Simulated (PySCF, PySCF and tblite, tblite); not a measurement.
# PhCH2CHFCH3 (C9H11F): conformers and averaged spectra, part 2 of 2

PySCF and tblite. Atoms count from 0. The steps go on from the part before.

### Step 6. Shieldings, conformer 3: PBE0/pcSseg-1

The job: settings as JSON, then the geometry in Å.

```
{"job": {"xc": "PBE0", "basis": "pcSseg-1", "kind": "nmr", "pop": false}, "charge": 0, "multiplicity": 1}
C      2.307760     0.709479     0.093908
C      2.044225    -0.752730     0.412707
F      1.795133    -0.874145     1.769869
C      0.863806    -1.347609    -0.367740
C     -0.387845    -0.524342    -0.234422
C     -1.138989    -0.576740     0.933391
C     -2.275181     0.199836     1.073063
C     -2.678255     1.034736     0.044626
C     -1.937297     1.091223    -1.123182
C     -0.798081     0.317578    -1.260130
H      1.425709     1.304156     0.318566
H      2.553259     0.818064    -0.958393
H      3.138541     1.074997     0.692436
H      2.944665    -1.356891     0.232384
H      0.684388    -2.355584     0.013652
H      1.158864    -1.420298    -1.415555
H     -0.824395    -1.223498     1.738829
H     -2.848486     0.152686     1.987370
H     -3.567031     1.639006     0.152607
H     -2.246307     1.740255    -1.929763
H     -0.223401     0.366765    -2.174696
```

The log of the run:

```text
coarse grid: 17680 points
cycle   1  E = -448.7184172483  dE =  1.502e+00  |g| = 5.853e-01  |ddm| = 4.273e+00
cycle   2  E = -448.6946588329  dE =  2.376e-02  |g| = 7.366e-01  |ddm| = 1.237e+00
cycle   3  E = -448.7917382641  dE = -9.708e-02  |g| = 8.319e-02  |ddm| = 6.335e-01
cycle   4  E = -448.7928388543  dE = -1.101e-03  |g| = 3.395e-02  |ddm| = 8.434e-02
cycle   5  E = -448.7930731220  dE = -2.343e-04  |g| = 7.555e-03  |ddm| = 3.941e-02
cycle   6  E = -448.7930829007  dE = -9.779e-06  |g| = 4.420e-03  |ddm| = 1.214e-02
cycle   7  E = -448.7930881965  dE = -5.296e-06  |g| = 4.365e-04  |ddm| = 4.356e-03
final grid: 171568 points
cycle   8  E = -448.8604908518  dE = -6.234e-05  |g| = 9.056e-03  |ddm| = 5.752e-02
cycle   9  E = -448.8604852615  dE =  5.590e-06  |g| = 1.082e-02  |ddm| = 1.959e-02
cycle  10  E = -448.8605113765  dE = -2.611e-05  |g| = 1.336e-03  |ddm| = 9.952e-03
cycle  11  E = -448.8605116563  dE = -2.798e-07  |g| = 3.005e-04  |ddm| = 1.216e-03
cycle  12  E = -448.8605116709  dE = -1.459e-08  |g| = 9.398e-05  |ddm| = 3.104e-04
cycle  13  E = -448.8605116728  dE = -1.822e-09  |g| = 4.782e-05  |ddm| = 1.388e-04
cycle  14  E = -448.8605116734  dE = -6.195e-10  |g| = 6.311e-06  |ddm| = 5.445e-05
converged SCF energy = -448.8605116734

GIAO shielding tensors (ppm)
atom      isotropic    diamagn.    paramagn.     s11        s22        s33       span
  0 C      165.951     249.442     -83.492    150.641    164.888    182.323     31.681
  1 C       95.141     241.152    -146.011     59.841     78.496    147.084     87.243
  2 F      377.554     477.483     -99.930    333.268    384.396    414.997     81.729
  3 C      140.246     246.886    -106.640    130.171    139.009    151.558     21.387
  4 C       44.989     261.948    -216.959    -59.426     15.869    178.523    237.949
  5 C       50.082     250.249    -200.167    -58.191     39.087    169.349    227.540
  6 C       52.755     253.964    -201.208    -58.705     39.409    177.562    236.267
  7 C       54.645     253.960    -199.316    -55.795     40.346    179.383    235.178
  8 C       53.607     253.703    -200.095    -57.208     41.114    176.915    234.123
  9 C       50.869     251.734    -200.865    -57.858     48.286    162.178    220.036
 10 H       30.747      31.710      -0.963     25.643     31.673     34.924      9.281
 11 H       31.148      30.600       0.548     26.458     29.419     37.569     11.111
 12 H       30.338      28.052       2.286     26.022     27.663     37.329     11.307
 13 H       26.571      28.778      -2.207     23.469     26.007     30.239      6.770
 14 H       28.228      30.553      -2.325     24.841     26.738     33.104      8.263
 15 H       29.293      31.927      -2.634     25.315     28.428     34.136      8.820
 16 H       23.959      33.085      -9.126     19.884     22.441     29.551      9.667
 17 H       24.050      30.170      -6.119     20.649     24.413     27.089      6.440
 18 H       24.128      29.357      -5.229     20.809     24.937     26.637      5.828
 19 H       24.106      30.229      -6.123     20.681     24.577     27.059      6.378
 20 H       24.333      33.724      -9.391     20.882     23.016     29.101      8.219
```

It took 66 s on 1 thread of Arm Neoverse N1, shared host; peak memory 1 GiB.

This run: HOMO -7.10 eV, LUMO -0.18 eV; dipole 1.63 D.

### Step 7. The ensemble: properties at PBE0/pcSseg-1

The job: settings as JSON, then the geometry in Å.

```
{"job": {"study": "conf", "smiles": "C[C@@H](F)Cc1ccccc1", "search": {"seed": 5871, "n_embed": 90, "ff_keep": 18, "window": 3.0, "nmax": 10, "temps": [180, 230, 298.15, 330, 400], "t_ref": 298.15, "order": 0.0005}, "level": {"nmr": {"xc": "PBE0", "basis": "pcSseg-1"}}, "kind": "conf"}, "charge": 0, "multiplicity": 1}
C      1.936849    -0.983972     1.286980
C      1.998543    -0.758961    -0.213896
F      2.994495    -1.564986    -0.744668
C      0.682688    -1.091098    -0.925070
C     -0.396312    -0.119367    -0.542115
C     -0.411598     1.159186    -1.087071
C     -1.385965     2.070050    -0.721316
C     -2.359900     1.714148     0.196415
C     -2.354590     0.442797     0.743222
C     -1.378007    -0.466908     0.376486
H      1.690141    -2.022089     1.497355
H      1.177757    -0.339338     1.720685
H      2.899727    -0.757265     1.738077
H      2.303899     0.271568    -0.439242
H      0.391431    -2.110663    -0.666055
H      0.861329    -1.049058    -2.002094
H      0.342877     1.439998    -1.808286
H     -1.387068     3.059459    -1.154737
H     -3.121303     2.424608     0.482073
H     -3.113152     0.157799     1.457523
H     -1.380760    -1.458963     0.805262
```

The log of the run:

```text
conformer  sym    E(xTB)   E(DFT)   G(298.15 K)  weight  dipole/D
    1     C1      0.000    0.000    0.000   0.4306    1.825
    2     C1      0.709    0.676    0.497   0.1860    1.696
    3     C1      0.640    0.015    0.069   0.3834    1.628

mean shielding (ppm) by class
class atoms           180 K      230 K   298.15 K      330 K      400 K
  0 C  0            165.328    165.197    165.062    165.013    164.927
  1 C  1             92.638      92.58     92.512     92.486      92.44
  2 F  2            372.098    372.376    372.641    372.734    372.895
  3 C  3            138.978    138.938    138.894    138.877    138.847
  4 C  4             43.824     43.739     43.648     43.615     43.556
  5 C  5,9           51.288     51.313     51.341     51.352     51.371
  6 C  6,8           52.789       52.8     52.811     52.815     52.821
  7 C  7             54.721     54.734     54.748     54.753     54.761
  8 H  10,11,12      30.591     30.578     30.564     30.559     30.551
  9 H  13            26.804     26.814     26.825      26.83     26.837
 10 H  14            28.745     28.757      28.77     28.775     28.784
 11 H  15            28.736     28.752     28.767     28.772     28.781
 12 H  16,20         24.186     24.185     24.184     24.184     24.184
 13 H  17,19         24.079      24.08      24.08      24.08     24.081
 14 H  18            24.151     24.151     24.152     24.152     24.153
```

The search (ETKDG, MMFF94s, GFN2-xTB) embedded 90 structures, kept 3 distinct ones after the force field and 3 after xTB; 3 were carried on (window 3.0 kcal/mol at the search's own energies). Energies: PBE0/pcSseg-1 with D3(BJ).

Conformer by conformer (298 K):

```csv
no.,group,mirror pair,ΔE xTB,ΔE DFT,ΔG,weight (%),μ (D),F2–C1–C3–C4 (°),C1–C3–C4–C5 (°),"A, B, C (GHz)"
1,C1,no,0.00,0.00,0.00,43.1,1.82,-172,76,"3.14, 0.73, 0.67"
2,C1,no,0.71,0.68,0.50,18.6,1.70,-67,-89,"3.19, 0.76, 0.67"
3,C1,no,0.64,0.01,0.07,38.3,1.63,69,-76,"2.61, 0.90, 0.79"
```

Energies in kcal/mol. ΔG holds xTB vibrations and rotation, symmetry numbers and mirror pairs.

Weights (%) by temperature:

```csv
no.,180 K,230 K,298 K,330 K,400 K
1,48.6,45.8,43.1,42.1,40.4
3,40.7,39.6,38.3,37.8,37.0
2,10.7,14.6,18.6,20.1,22.6
```

How the weights hang on the way they are made:

```csv
scheme,1,3,2,mean μ (D)
DFT free energy,43,38,19,1.73
"DFT energy, symmetry counted",44,42,14,1.72
DFT energy alone,44,42,14,1.72
"xTB energy, symmetry counted",61,21,18,1.76
xTB free energy,58,18,24,1.76
lowest conformer only,100,0,0,1.82
equal weights,33,33,33,1.72
conformers found from three starts alone,70,0,30,1.79
```

Shifts against references run at the same level ($^{13}$C TMS 186.9, $^{19}$F CFCl3 170.9, $^{1}$H TMS 31.72 ppm of shielding), by class of atoms, at 298 K:

```csv
atoms,environment,no. 1,no. 3,no. 2,average
C4,substituted aromatic carbon,143.6,141.9,145.3,143.3
"C5, C9",aromatic CH,135.1,136.5,134.9,135.6
"C6, C8",aromatic CH,134.5,133.7,134.0,134.1
C7,aromatic CH,132.2,132.3,131.9,132.2
C1,sp3 CH bonded to F,95.9,91.8,96.3,94.4
C3,sp3 CH2 on an aromatic ring,48.7,46.7,49.2,48.0
C0,methyl carbon,21.4,21.0,24.7,21.9
"H17, H19",hydrogen on an aromatic CH,7.64,7.64,7.63,7.64
H18,hydrogen on an aromatic CH,7.55,7.59,7.55,7.56
"H16, H20",hydrogen on an aromatic CH,7.50,7.57,7.53,7.53
H13,hydrogen on an sp3 CH bonded to F,4.79,5.15,4.62,4.89
H15,hydrogen on an sp3 CH2 on an aromatic ring,3.49,2.42,2.78,2.95
H14,hydrogen on an sp3 CH2 on an aromatic ring,2.63,3.49,2.57,2.95
"H10, H11, H12",hydrogen on a methyl carbon,1.18,0.97,1.45,1.15
F2,fluorine on an sp3 carbon,-195.6,-206.6,-205.7,-201.7
```

Effective distances for nuclear Overhauser effects, ⟨r⁻⁶⟩^(−1/6) over all pairs of two classes (Å): H14···H15 1.77; H17···H18 2.47; H13···H15 2.53; H10···H13 2.61; H13···H14 2.66; H14···H16 2.72; H15···H16 2.72; H16···H17 2.75.

### Step 8. Summary of results

This closing draws on all 2 parts.

| quantity | value |
| --- | --- |
| conformers | 3; the first in weight is no. 1 (C1), 43 % at 298 K |
| root-mean-square dipole | 1.73 D |
| averaged $^{13}$C shifts (PBE0/pcSseg-1) | 143.3, 135.6, 134.1, 132.2, 94.4, 48.0, 21.9 ppm |
| averaged $^{1}$H shifts (PBE0/pcSseg-1) | 7.64, 7.56, 7.53, 4.89, 2.95, 2.95, 1.15 ppm |
| averaged $^{19}$F shifts (PBE0/pcSseg-1) | -201.7 ppm |

Conformer 1 leads with 43 % at 298 K, and its share goes from 49 % at 180 K to 40 % at 400 K. Among conformers over 5 %, H15 differs by 1.07 ppm, while the average moves by 0.04 ppm from 180 to 400 K.
